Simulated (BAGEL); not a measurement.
# HF/6-31G(d) (density fitting with cc-pvqz-jkfit, spherical functions) run of C2H8OSi (SMILES CC[SiH2]O)

Aim: the energy change on altering one bond length of C2H8OSi at HF/6-31G* (density fitting with cc-pvqz-jkfit, spherical functions), from 2 runs. 

The results are computed with BAGEL 1.2.2.

2 further runs of the same task are left out: 1 that didn't finish, 1 set aside as unsound or not needed.

**1. The structure to begin with**

C2H8OSi has 12 atoms, charge 0, and is taken as a singlet. SMILES: `CC[SiH2]O`. Geometry: relaxed at PBE0-D4/def2-TZVP. This is one conformer, not always the lowest.

Bond lengths: C1–C2 1.526 Å, C2–Si3 1.868 Å, Si3–O4 1.653 Å, C1–H5 1.094 Å, C1–H6 1.093 Å, C1–H7 1.093 Å, C2–H8 1.096 Å, C2–H9 1.097 Å, Si3–H10 1.494 Å, Si3–H11 1.484 Å, O4–H12 0.957 Å. Some angles: C1–C2–Si3 113.6°, C2–Si3–O4 112.4°, C1–C2–H8 110.5°, C1–C2–H9 110.5°, Si3–C2–H8 108.4°, Si3–C2–H9 107.5°, C2–C1–H5 111.5°, C2–C1–H6 111.3°, C2–C1–H7 111.8°, C2–Si3–H10 108.7°.

**2. A single-point energy at HF/6-31G(d) (density fitting with cc-pvqz-jkfit, spherical functions)**

calc.json

```json
{ "bagel": [

{
  "title": "molecule",
  "basis": "6-31gs.json",
  "df_basis": "cc-pvqz-jkfit",
  "angstrom": "true",
  "geometry": [
    { "atom": "C", "xyz": [   -1.462000,   -0.315100,   -0.130400 ] },
    { "atom": "C", "xyz": [   -0.193100,   -0.595200,    0.670600 ] },
    { "atom": "Si", "xyz": [    1.348100,    0.138200,   -0.088600 ] },
    { "atom": "O", "xyz": [    1.258000,    1.782700,   -0.229600 ] },
    { "atom": "H", "xyz": [   -1.384700,   -0.701300,   -1.150800 ] },
    { "atom": "H", "xyz": [   -1.659100,    0.758300,   -0.198700 ] },
    { "atom": "H", "xyz": [   -2.341400,   -0.775300,    0.326800 ] },
    { "atom": "H", "xyz": [   -0.292100,   -0.210900,    1.691700 ] },
    { "atom": "H", "xyz": [   -0.031100,   -1.675800,    0.767200 ] },
    { "atom": "H", "xyz": [    1.555800,   -0.473500,   -1.435500 ] },
    { "atom": "H", "xyz": [    2.530600,   -0.124900,    0.769100 ] },
    { "atom": "H", "xyz": [    0.748100,    2.137600,   -0.957900 ] }
  ]
},
{ "title": "hf", "charge": 0 },
{ "title": "print", "file": "orbitals.molden", "orbitals": "true" }

]}
```

The basis set 6-31G* is read from a file made from the Basis Set Exchange's data (not shown).

Started as:

```
$ BAGEL_NUM_THREADS=1 BAGEL calc.json > calc.out
```

Output:

```text
* using 1 threads per process

  ===============================================================
  ===============================================================

  *** Geometry ***

  { "atom" : "C", "xyz" : [     -2.762780,     -0.595453,     -0.246420 ] },
  { "atom" : "C", "xyz" : [     -0.364906,     -1.124765,      1.267250 ] },
  { "atom" : "Si", "xyz" : [      2.547540,      0.261160,     -0.167430 ] },
  { "atom" : "O", "xyz" : [      2.377275,      3.368815,     -0.433881 ] },
  { "atom" : "H", "xyz" : [     -2.616704,     -1.325265,     -2.174697 ] },
  { "atom" : "H", "xyz" : [     -3.135245,      1.432979,     -0.375489 ] },
  { "atom" : "H", "xyz" : [     -4.424605,     -1.465105,      0.617562 ] },
  { "atom" : "H", "xyz" : [     -0.551989,     -0.398543,      3.196850 ] },
  { "atom" : "H", "xyz" : [     -0.058770,     -3.166803,      1.449798 ] },
  { "atom" : "H", "xyz" : [      2.940036,     -0.894785,     -2.712702 ] },
  { "atom" : "H", "xyz" : [      4.782141,     -0.236027,      1.453388 ] },
  { "atom" : "H", "xyz" : [      1.413704,      4.039479,     -1.810169 ] },

  Number of auxiliary basis functions:      874

  Since a DF basis is specified, we compute 2- and 3-index integrals:
    o Being stored without compression. Storage requirement is 0.040 GB

  Number of basis functions:       76
  Number of electrons      :       42

    * METHOD: MOLECULE                             1.41

  *** RHF ***

  === Nuclear Repulsion ===
   176.4240781653

      * DIIS with orbital gradients will be used.

  === RHF iteration (6-31gs.json) ===
      0       -444.00132365          0.02138240           0.16
      1       -444.14490445          0.01208363           0.17
      2       -444.20600110          0.00186660           0.18
      3       -444.20772967          0.00048762           0.16
      4       -444.20784133          0.00007077           0.15
      5       -444.20784518          0.00001395           0.15
      6       -444.20784537          0.00000355           0.15
      7       -444.20784538          0.00000105           0.15
      8       -444.20784538          0.00000029           0.15
      9       -444.20784538          0.00000008           0.15
     10       -444.20784538          0.00000004           0.15
     11       -444.20784538          0.00000001           0.21
     12       -444.20784538          0.00000000           0.15
    * SCF iteration converged.

    * Permanent dipole moment:
           (    0.570634,     0.207870,     0.340953) a.u.

    * METHOD: HF                                   2.45

    * METHOD: PRINT                                0.01

  ===============================================================
```

Wall time 4.2 s (1 thread of Intel Xeon Platinum 8259CL at 2.50GHz (Skylake/Cascade Lake), shared host); peak memory 0.17 GiB.

**3. The distorted shape at the same level**

job.json

```json
{ "bagel" : [

{
  "title" : "molecule",
  "basis" : "6-31gs.json",
  "df_basis" : "cc-pvqz-jkfit",
  "angstrom" : "true",
  "geometry" : [
    { "atom" : "C", "xyz" : [   -2.477139,   -0.091016,   -0.771212 ] },
    { "atom" : "C", "xyz" : [   -0.193100,   -0.595200,    0.670600 ] },
    { "atom" : "Si", "xyz" : [    1.348100,    0.138200,   -0.088600 ] },
    { "atom" : "O", "xyz" : [    1.258000,    1.782700,   -0.229600 ] },
    { "atom" : "H", "xyz" : [   -2.399839,   -0.477216,   -1.791612 ] },
    { "atom" : "H", "xyz" : [   -2.674239,    0.982384,   -0.839512 ] },
    { "atom" : "H", "xyz" : [   -3.356539,   -0.551216,   -0.314012 ] },
    { "atom" : "H", "xyz" : [   -0.292100,   -0.210900,    1.691700 ] },
    { "atom" : "H", "xyz" : [   -0.031100,   -1.675800,    0.767200 ] },
    { "atom" : "H", "xyz" : [    1.555800,   -0.473500,   -1.435500 ] },
    { "atom" : "H", "xyz" : [    2.530600,   -0.124900,    0.769100 ] },
    { "atom" : "H", "xyz" : [    0.748100,    2.137600,   -0.957900 ] }
  ]
},
{ "title" : "hf" },
{ "title" : "print", "file" : "orbitals.molden", "orbitals" : "true" }

]}
```

The basis set 6-31G* is read from a file made from the Basis Set Exchange's data (not shown).

Started as:

```
$ BAGEL_NUM_THREADS=1 BAGEL job.json > job.out
```

Output:

```text
* using 1 threads per process

  ===============================================================
  ===============================================================

  *** Geometry ***

  { "atom" : "C", "xyz" : [     -4.681114,     -0.171995,     -1.457379 ] },
  { "atom" : "C", "xyz" : [     -0.364906,     -1.124765,      1.267250 ] },
  { "atom" : "Si", "xyz" : [      2.547540,      0.261160,     -0.167430 ] },
  { "atom" : "O", "xyz" : [      2.377275,      3.368815,     -0.433881 ] },
  { "atom" : "H", "xyz" : [     -4.535038,     -0.901808,     -3.385656 ] },
  { "atom" : "H", "xyz" : [     -5.053579,      1.856437,     -1.586448 ] },
  { "atom" : "H", "xyz" : [     -6.342939,     -1.041647,     -0.593397 ] },
  { "atom" : "H", "xyz" : [     -0.551989,     -0.398543,      3.196850 ] },
  { "atom" : "H", "xyz" : [     -0.058770,     -3.166803,      1.449798 ] },
  { "atom" : "H", "xyz" : [      2.940036,     -0.894785,     -2.712702 ] },
  { "atom" : "H", "xyz" : [      4.782141,     -0.236027,      1.453388 ] },
  { "atom" : "H", "xyz" : [      1.413704,      4.039479,     -1.810169 ] },

  Number of auxiliary basis functions:      874

  Since a DF basis is specified, we compute 2- and 3-index integrals:
    o Being stored without compression. Storage requirement is 0.040 GB

  Number of basis functions:       76
  Number of electrons      :       42

    * METHOD: MOLECULE                             1.22

  *** RHF ***

  === Nuclear Repulsion ===
   159.4302409926

      * DIIS with orbital gradients will be used.

  === RHF iteration (6-31gs.json) ===
      0       -443.81707471          0.02069532           0.15
      1       -443.95940044          0.01206870           0.15
      2       -444.02125495          0.00200519           0.15
      3       -444.02354773          0.00068744           0.15
      4       -444.02380226          0.00018217           0.16
      5       -444.02382696          0.00007557           0.15
      6       -444.02383163          0.00002704           0.20
      7       -444.02383293          0.00000844           0.15
      8       -444.02383303          0.00000365           0.15
      9       -444.02383304          0.00000170           0.18
     10       -444.02383305          0.00000050           0.15
     11       -444.02383305          0.00000023           0.15
     12       -444.02383305          0.00000007           0.14
     13       -444.02383305          0.00000002           0.16
     14       -444.02383305          0.00000001           0.15
     15       -444.02383305          0.00000001           0.15
    * SCF iteration converged.

    * Permanent dipole moment:
           (    0.640215,     0.206475,     0.373999) a.u.

    * METHOD: HF                                   2.81

    * METHOD: PRINT                                0.01

  ===============================================================
```

It took 4.5 s on 1 thread of Intel Xeon Platinum 8259CL at 2.50GHz (Skylake/Cascade Lake), shared host; peak memory 0.17 GiB.

**4. Summary of results**

Level: HF/6-31G* (density fitting with cc-pvqz-jkfit, spherical functions).

| quantity | value |
| --- | --- |
| first shape: total energy | -444.20785 Eh |
| first shape: dipole moment | 1.77 D |
| first shape: HOMO energy | -11.31 eV |
| first shape: LUMO energy | 4.28 eV |
| first shape: HOMO–LUMO gap | 15.59 eV |
| distorted shape: total energy | -444.02383 Eh |
| distorted shape: dipole moment | 1.96 D |
| distorted shape: HOMO energy | -8.55 eV |
| distorted shape: LUMO energy | 1.18 eV |
| distorted shape: HOMO–LUMO gap | 9.73 eV |
| energy change with the C1–C2 bond stretched from 1.526 to 2.748 Å | 5.007 eV |

**Reading.** One bond (distorted shape) is far stretched, which a spin-restricted single reference describes badly; a broken-symmetry solution may lie lower. With the C1–C2 bond stretched from 1.526 to 2.748 Å the energy rises by 5.01 eV (483 kJ/mol). The first shape isn't relaxed at this level, so the change isn't measured from a minimum. A restricted reference can't describe the breaking bond well at this length.
